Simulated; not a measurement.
# CaI2: the cell at several levels of theory, part 2 of 2

Plane waves. Earlier steps stand in the parts before.

## 3. Relaxation with r2SCAN+rVV10

It starts from the cell of step 2.

File input.yaml:

```yaml
crystal:
  lattice:
    - [4.4333500581, 0.0, 0.0]
    - [-2.216675029, 3.8393937741, 0.0]
    - [0.0, 0.0, 6.9144317773]
  atoms:
    - { symbol: Ca, position: [0.0, 0.0, 0.0] }
    - { symbol: I, position: [0.3333333333, 0.6666666667, 0.2577457161] }
    - { symbol: I, position: [0.6666666667, 0.3333333333, 0.7422542839] }
kpoints:
  mp_grid: { grid: [6, 6, 4] }
hamiltonian:
  xc: r2scan
  dispersion: rvv10
scf:
  occupations: { method: fermi_dirac, width: 0.02 }
relax:
  f_tol: 0.005
  cell: {}
output:
  write_density: true
  write_potential: true
  elf: true
  volumetric_format: npy
```

On the command line:

```bash
> dft run input.yaml --threads 2 --pin off --max-ram 2211MiB --backend cpu --events-out ev --progress --plain --runs-dir out
```

Output, cut to the lines that bear on the results:

```text
Warning: RAYON_NUM_THREADS=2 ignored (pool sized by the plan → 2); use --threads N
[...]
Pseudopotentials: kind: paw
Pseudopotential: Ca, paw, valence charge 10, recommended cutoff 500 eV (meta_gga), Ca.paw
Pseudopotential: I, paw, valence charge 17, recommended cutoff 500 eV (meta_gga), I.paw
Functional definition: r2SCAN+rVV10
[...]
Crystal: 3 atoms, lattice volume = 117.693 Å³
Basis set: ecut = 500 eV, 2947 PW (Γ), exchange–correlation on 160×160×240 points (64 copies of the dense FFT grid, shifted against one another)
Bands: 27, of which v1, the nominal top of the filled ones, is band 22 counted from 1 (21 counted from 0)
Symmetry: 12 space group operations
Space group: P-3m1 (ITA 164), of the structure as read, at distance tolerance 4.9e-5 Å
k-points: 24 of 144
[...]
rVV10 density: all electrons in the spheres
[...]
--- Stress (GPa, compression-positive) ---
       -0.002007      -0.000000      -0.000000
       -0.000000      -0.002007      -0.000000
       -0.000000      -0.000000       0.000222
  P = ⅓ Tr σ = -0.0013 GPa (-0.013 kbar)
--- Band table (eV; the first three rows and the last of 24) ---
[... band rows left out ...]
[...]
--- Relaxed structure (5 steps of the walk, 4 accepted, 1 SCFs on fresh bases) ---
  F+E_penalty+E_count = -16878.34861306 eV   max|allowed force component| = 4.386e-4 eV/Å   (the final SCF, on the basis selected at the relaxed cell)
  cell:  # Å, volume = 120.5556 Å³
    - [4.467996513899052, -2.9092944867529255e-11, 2.676255399380005e-18]
    - [-2.23399825692433, 3.8693984850714362, -5.352510798760001e-18]
    - [4.173995992901061e-18, -7.229573130402245e-18, 6.973183806464163]
  atoms:
    - { symbol: Ca, position: [4.993608511675881e-35, 1.0032468966107243e-34, -1.8546030753437107e-68] }
    - { symbol: I, position: [0.33333333333333326, 0.6666666666666666, 0.25409436864764273] }
    - { symbol: I, position: [0.6666666666666665, 0.33333333333333337, 0.7459056313523574] }
```

It took 87 s on 2 threads of Arm Neoverse N1, shared host; peak memory 0.88 GiB.

The path of the relaxation:

```csv
step,energy change (meV/atom),largest force (eV/Å),pressure (GPa),volume (Å³/atom)
1,0.0,0.0091,0.35,39.231
2,-0.6,0.0628,0.14,40.259
3*,-0.2,0.0806,-0.35,40.542
4,-0.9,0.0067,-0.01,40.246
5,-1.0,0.0005,0.00,40.185
6,-1.1,0.0004,0.00,40.185
```

A star marks a trial step that the optimiser took back.

Step 6 solves the same cell on a plane-wave basis chosen anew, so the energy can jump there without a move.

The table lists every geometry solved, with passes on a fresh basis, whose energies don't compare exactly with the rows above.

|  | before | after | change |
| --- | --- | --- | --- |
| a (Å) | 4.433 | 4.468 | +0.78 % |
| c (Å) | 6.914 | 6.973 | +0.85 % |
| volume (Å³/atom) | 39.231 | 40.185 | +2.43 % |
| shortest distance (Å) | 3.119 | 3.130 | +0.34 % |
| space group | P-3m1 | P-3m1 | same |

## 4. Relaxing with PBE-D4

input.yaml, as its differences from that of step 3:

```diff
@@ -12,4 +12,4 @@
 hamiltonian:
-  xc: r2scan
-  dispersion: rvv10
+  xc: pbe
+  dispersion: d4
 scf:
@@ -19,6 +19 @@
   cell: {}
-output:
-  write_density: true
-  write_potential: true
-  elf: true
-  volumetric_format: npy
```

On the command line:

```bash
> dft run input.yaml --threads 2 --pin off --max-ram 2211MiB --backend cpu --events-out ev --progress --plain --runs-dir out
```

Output, cut to the lines that bear on the results:

```text
Warning: RAYON_NUM_THREADS=2 ignored (pool sized by the plan → 2); use --threads N
[...]
Pseudopotentials: kind: paw
Pseudopotential: Ca, paw, valence charge 10, recommended cutoff 420 eV (normal), Ca.paw
Pseudopotential: I, paw, valence charge 17, recommended cutoff 420 eV (normal), I.paw
Functional definition: PBE
[...]
Crystal: 3 atoms, lattice volume = 117.693 Å³
Basis set: ecut = 420 eV, 2321 PW (Γ), exchange–correlation on 60×60×96 points (8 copies of the dense FFT grid, shifted against one another)
Bands: 27, of which v1, the nominal top of the filled ones, is band 22 counted from 1 (21 counted from 0)
Symmetry: 12 space group operations
Space group: P-3m1 (ITA 164), of the structure as read, at distance tolerance 4.9e-5 Å
k-points: 24 of 144
[...]
SCF iter   1: F=—  HF=-16848.471645 eV  |F-HF|=—  |Δ(HF+E_count)|=         —  Δρ=5.75e-4  dr2=8.26e-4  ethr=1.77e-3  ⟨swp⟩=10.0  Hψ=3912  notcnv=0
[...]
  atom   2  I     -0.00000000    -0.00000000     0.00015523
  atom   3  I      0.00000000     0.00000000    -0.00015523
[...]
--- Stress (GPa, compression-positive) ---
        0.004795      -0.000000       0.000000
       -0.000000       0.004795       0.000000
        0.000000       0.000000      -0.002790
  P = ⅓ Tr σ = 0.0023 GPa (0.023 kbar)
--- Relaxed structure (4 steps of the walk, 4 accepted, 1 SCFs on fresh bases) ---
  F+E_penalty+E_count = -16848.47170624 eV   max|allowed force component| = 1.552e-4 eV/Å   (the final SCF, on the basis selected at the relaxed cell)
  cell:  # Å, volume = 117.8664 Å³
    - [4.436676075103345, -2.888900613633188e-11, 1.1840096858559703e-19]
    - [-2.2183380375266535, 3.8422741894165773, -2.368019371711945e-19]
    - [1.846629318511215e-19, -3.1984558024557106e-19, 6.914234274261975]
  atoms:
    - { symbol: Ca, position: [3.176082021400814e-35, 1.8941510420097725e-36, 7.24454326306137e-71] }
    - { symbol: I, position: [0.3333333333333333, 0.6666666666666666, 0.25718740259126577] }
    - { symbol: I, position: [0.6666666666666666, 0.33333333333333337, 0.7428125974087345] }
```

It took 18 s on 2 threads of Arm Neoverse N1, shared host; peak memory 0.4 GiB.

The path of the relaxation:

```csv
step,energy change (meV/atom),largest force (eV/Å),pressure (GPa),volume (Å³/atom)
1,0.0,0.0115,0.00,39.231
2,0.0,0.0114,0.02,39.334
3,0.0,0.0007,0.00,39.289
4,0.0,0.0002,0.00,39.289
5,0.0,0.0002,0.00,39.289
```

The table lists every geometry solved, with passes on a fresh basis, whose energies don't compare exactly with the rows above.

|  | before | after | change |
| --- | --- | --- | --- |
| a (Å) | 4.433 | 4.437 | +0.08 % |
| c (Å) | 6.914 | 6.914 | -0.00 % |
| volume (Å³/atom) | 39.231 | 39.289 | +0.15 % |
| shortest distance (Å) | 3.119 | 3.118 | -0.02 % |
| space group | P-3m1 | P-3m1 | same |

## 5. Results

This closing draws on all 2 parts.

```
       level  a (Å)  c (Å)  volume (Å³/atom)  space group  SCF geometries
  PBE-D3(BJ)  4.433  6.914            39.231        P-3m1               6
r2SCAN+rVV10  4.468  6.973            40.185        P-3m1               6
      PBE-D4  4.437  6.914            39.289        P-3m1               5
```

From the start to the first minimum the volume moved by -3.0 %. PBE-D3(BJ) gives the smallest cell and r2SCAN+rVV10 the largest; they differ by 2.4 % in volume, a mean of 0.8 % in length.
